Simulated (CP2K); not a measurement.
**PM3 run of CH7BN2 (SMILES CNBN)**

What is the energy change on altering one bond length of CH7BN2 at PM3? 

The calculation is run with CP2K 2026.2.

2 further runs of the same task are left out: 1 that didn't finish, 1 set aside as unsound or not needed.

### Step 1. Starting point

CH7BN2: 11 atoms, total charge 0, spin state singlet. SMILES: `CNBN`. Geometry: relaxed at GFN2-xTB. This is one conformer, not always the lowest.

Bond lengths: C1–N2 1.440 Å, N2–B3 1.401 Å, B3–N4 1.404 Å, C1–H5 1.097 Å, C1–H6 1.096 Å, C1–H7 1.088 Å, N2–H8 1.009 Å, B3–H9 1.172 Å, N4–H10 1.005 Å, N4–H11 1.003 Å. Some angles: C1–N2–B3 127.3°, N2–B3–N4 120.1°, C1–N2–H8 112.7°, B3–N2–H8 120.1°, N2–C1–H5 111.4°, N2–C1–H6 111.4°, N2–C1–H7 109.0°, N2–B3–H9 120.1°, N4–B3–H9 119.8°, B3–N4–H10 123.7°.

### Step 2. A single-point energy at PM3

The input, job.inp:

```
&GLOBAL
    PROJECT_NAME job
    RUN_TYPE ENERGY
    PRINT_LEVEL MEDIUM
&END

&FORCE_EVAL
    METHOD QUICKSTEP
    &DFT
        CHARGE 0
        MULTIPLICITY 1
        &QS
            METHOD PM3
            EPS_DEFAULT 1.0E-10
            &SE
                &COULOMB
                    CUTOFF [angstrom] 50
                    RC_RANGE [angstrom] 0
                &END
                &EXCHANGE
                    CUTOFF [angstrom] 50
                    RC_RANGE [angstrom] 0
                &END
            &END
        &END
        &POISSON
            PERIODIC NONE
            POISSON_SOLVER ANALYTIC
        &END
        &SCF
            SCF_GUESS ATOMIC
            EPS_SCF 1.0E-07
            MAX_SCF 100
            ADDED_MOS 4
            &DIAGONALIZATION
                ALGORITHM STANDARD
            &END
            &MIXING
                METHOD DIRECT_P_MIXING
                ALPHA 0.4
            &END
        &END
        &PRINT
            &MOMENTS
                PERIODIC F
                REFERENCE COM
                MAX_MOMENT 1
            &END
            &MO ON
                ENERGIES T
                OCCUPATION_NUMBERS T
                NDIGITS 6
                &EACH
                    QS_SCF 0
                &END
                ADD_LAST NUMERIC
            &END
            &HIRSHFELD OFF
            &END
        &END
    &END
    &SUBSYS
        &CELL
            ABC [angstrom] 19.9 20.3 17.7
            PERIODIC NONE
        &END
        &COORD
            C     -1.001020     1.392620     0.254780
            N     -0.496030     0.093400    -0.107960
            B      0.802800    -0.395290     0.081950
            N      1.133750    -1.694340    -0.334120
            H     -1.353990     1.944410    -0.624900
            H     -1.834130     1.314530     0.962790
            H     -0.202980     1.965360     0.722550
            H     -1.195900    -0.487420    -0.545490
            H      1.616400     0.278880     0.589130
            H      0.483060    -2.320740    -0.774630
            H      2.048040    -2.091420    -0.224100
        &END
        &TOPOLOGY
            &CENTER_COORDINATES
            &END
        &END
    &END
&END
```

On the command line:

```sh
$ OMP_NUM_THREADS=1 cp2k.psmp job.inp > job.out
```

Output:

```text
CP2K| version string:                                       CP2K version 2026.2
[...]
 GLOBAL| Method name                                                        CP2K
[...]
 GLOBAL| Run type                                                         ENERGY
[...]
                             - Atoms:                                         11
[...]
                             - Spherical basis functions:                     23
[...]
 Number of electrons:                                                         24
[...]
     1 P_Mix/Diag. 0.40E+00    0.0     0.75891693       -15.8551143840 -1.59E+01
[...]
    18 DIIS/Diag.  0.62E-07    0.0     0.00000008       -22.4326578516 -3.20E-13
  *** SCF run converged in    18 steps ***
  Core-core repulsion energy [eV]:                           1487.17250676840649
  Core Hamiltonian energy [eV]:                              -927.25181095751793
  Two-electron integral energy [eV]:                        -2340.68871906667573
  Electronic energy [eV]:                                   -2097.59617049085546
  Total energy [eV]:                                         -610.42366372244919
  Atomic reference energy [eV]:                               608.99132910753099
  Heat of formation [kcal/mol]:                               -33.03042351559791
[...]
 SE_DIPOLE| Moment [Debye]          0.97870328       0.82453254       0.62389371
 SE_DIPOLE| Derivative [a.u.]       0.00000000       0.00000000       0.00000000
 ENERGY| Total FORCE_EVAL ( QS ) energy [hartree]            -22.432657851591550
[...]
```

Run time: 0.22 s. Hardware: 1 thread of Arm Neoverse V2, shared host.

### Step 3. The distorted shape at the same level

The input, run.inp:

```
&GLOBAL
 PROJECT run
 RUN_TYPE ENERGY
 PRINT_LEVEL MEDIUM
&END GLOBAL

&FORCE_EVAL
 METHOD QUICKSTEP
 &DFT
  &QS
   METHOD PM3
   EPS_DEFAULT 1.0E-10
   &SE
    &COULOMB
     CUTOFF [angstrom] 50
     RC_RANGE [angstrom] 0
    &END COULOMB
    &EXCHANGE
     CUTOFF [angstrom] 50
     RC_RANGE [angstrom] 0
    &END EXCHANGE
   &END SE
  &END QS
  &POISSON
   PERIODIC NONE
   POISSON_SOLVER ANALYTIC
  &END POISSON
  &SCF
   SCF_GUESS ATOMIC
   EPS_SCF 1.0E-07
   MAX_SCF 100
   ADDED_MOS 4
   &DIAGONALIZATION
    ALGORITHM STANDARD
   &END DIAGONALIZATION
   &MIXING
    METHOD DIRECT_P_MIXING
    ALPHA 0.4
   &END MIXING
  &END SCF
  &PRINT
   &MOMENTS
    PERIODIC F
    REFERENCE COM
    MAX_MOMENT 1
   &END MOMENTS
   &MO ON
    ENERGIES T
    OCCUPATION_NUMBERS T
    NDIGITS 6
    &EACH
     QS_SCF 0
    &END EACH
    ADD_LAST NUMERIC
   &END MO
   &HIRSHFELD OFF
   &END HIRSHFELD
  &END PRINT
 &END DFT
 &SUBSYS
  &CELL
   ABC 19.9 20.4 17.8
   PERIODIC NONE
  &END CELL
  &COORD
   C     -1.051530     1.522569     0.291062
   N     -0.496030     0.093400    -0.107960
   B      0.802800    -0.395290     0.081950
   N      1.133750    -1.694340    -0.334120
   H     -1.404500     2.074359    -0.588618
   H     -1.884640     1.444479     0.999072
   H     -0.253490     2.095309     0.758832
   H     -1.195900    -0.487420    -0.545490
   H      1.616400     0.278880     0.589130
   H      0.483060    -2.320740    -0.774630
   H      2.048040    -2.091420    -0.224100
  &END COORD
  &TOPOLOGY
   &CENTER_COORDINATES
   &END CENTER_COORDINATES
  &END TOPOLOGY
 &END SUBSYS
&END FORCE_EVAL
```

On the command line:

```sh
$ OMP_NUM_THREADS=1 cp2k.psmp -i run.inp -o run.out
```

Output:

```text
CP2K| version string:                                       CP2K version 2026.2
[...]
 GLOBAL| Method name                                                        CP2K
[...]
 GLOBAL| Run type                                                         ENERGY
[...]
                             - Atoms:                                         11
[...]
                             - Spherical basis functions:                     23
[...]
 Number of electrons:                                                         24
[...]
     1 P_Mix/Diag. 0.40E+00    0.0     0.75858189       -15.9447977299 -1.59E+01
[...]
    22 DIIS/Diag.  0.78E-07    0.0     0.00000007       -22.4237844577 -4.97E-14
  *** SCF run converged in    22 steps ***
  Core-core repulsion energy [eV]:                           1460.82168158444028
  Core Hamiltonian energy [eV]:                              -925.46093705508179
  Two-electron integral energy [eV]:                        -2291.08590184835566
  Electronic energy [eV]:                                   -2071.00388797925962
  Total energy [eV]:                                         -610.18220639481933
  Atomic reference energy [eV]:                               608.99132910753099
  Heat of formation [kcal/mol]:                               -27.46228482126660
[...]
 SE_DIPOLE| Moment [Debye]          1.08190499       0.65065871       0.58666969
 SE_DIPOLE| Derivative [a.u.]       0.00000000       0.00000000       0.00000000
 ENERGY| Total FORCE_EVAL ( QS ) energy [hartree]            -22.423784457687638
[...]
```

Wall time 0.22 s (1 thread of Arm Neoverse V2, shared host).

### Step 4. Summary of results

Level: PM3.

| quantity | value |
| --- | --- |
| first shape: total energy | -22.43266 Eh |
| first shape: dipole moment | 1.42 D |
| first shape: HOMO energy | -8.46 eV |
| first shape: LUMO energy | 1.27 eV |
| first shape: HOMO–LUMO gap | 9.73 eV |
| first shape: heat of formation | -33.0 kcal/mol |
| distorted shape: total energy | -22.42378 Eh |
| distorted shape: dipole moment | 1.39 D |
| distorted shape: HOMO energy | -8.52 eV |
| distorted shape: LUMO energy | 1.36 eV |
| distorted shape: HOMO–LUMO gap | 9.88 eV |
| distorted shape: heat of formation | -27.5 kcal/mol |
| energy change with the C1–N2 bond stretched from 1.440 to 1.584 Å | 0.241 eV |

What this shows: With the C1–N2 bond stretched from 1.440 to 1.584 Å the energy rises by 0.24 eV (23.3 kJ/mol). The first shape isn't relaxed at this level, so the change isn't measured from a minimum.
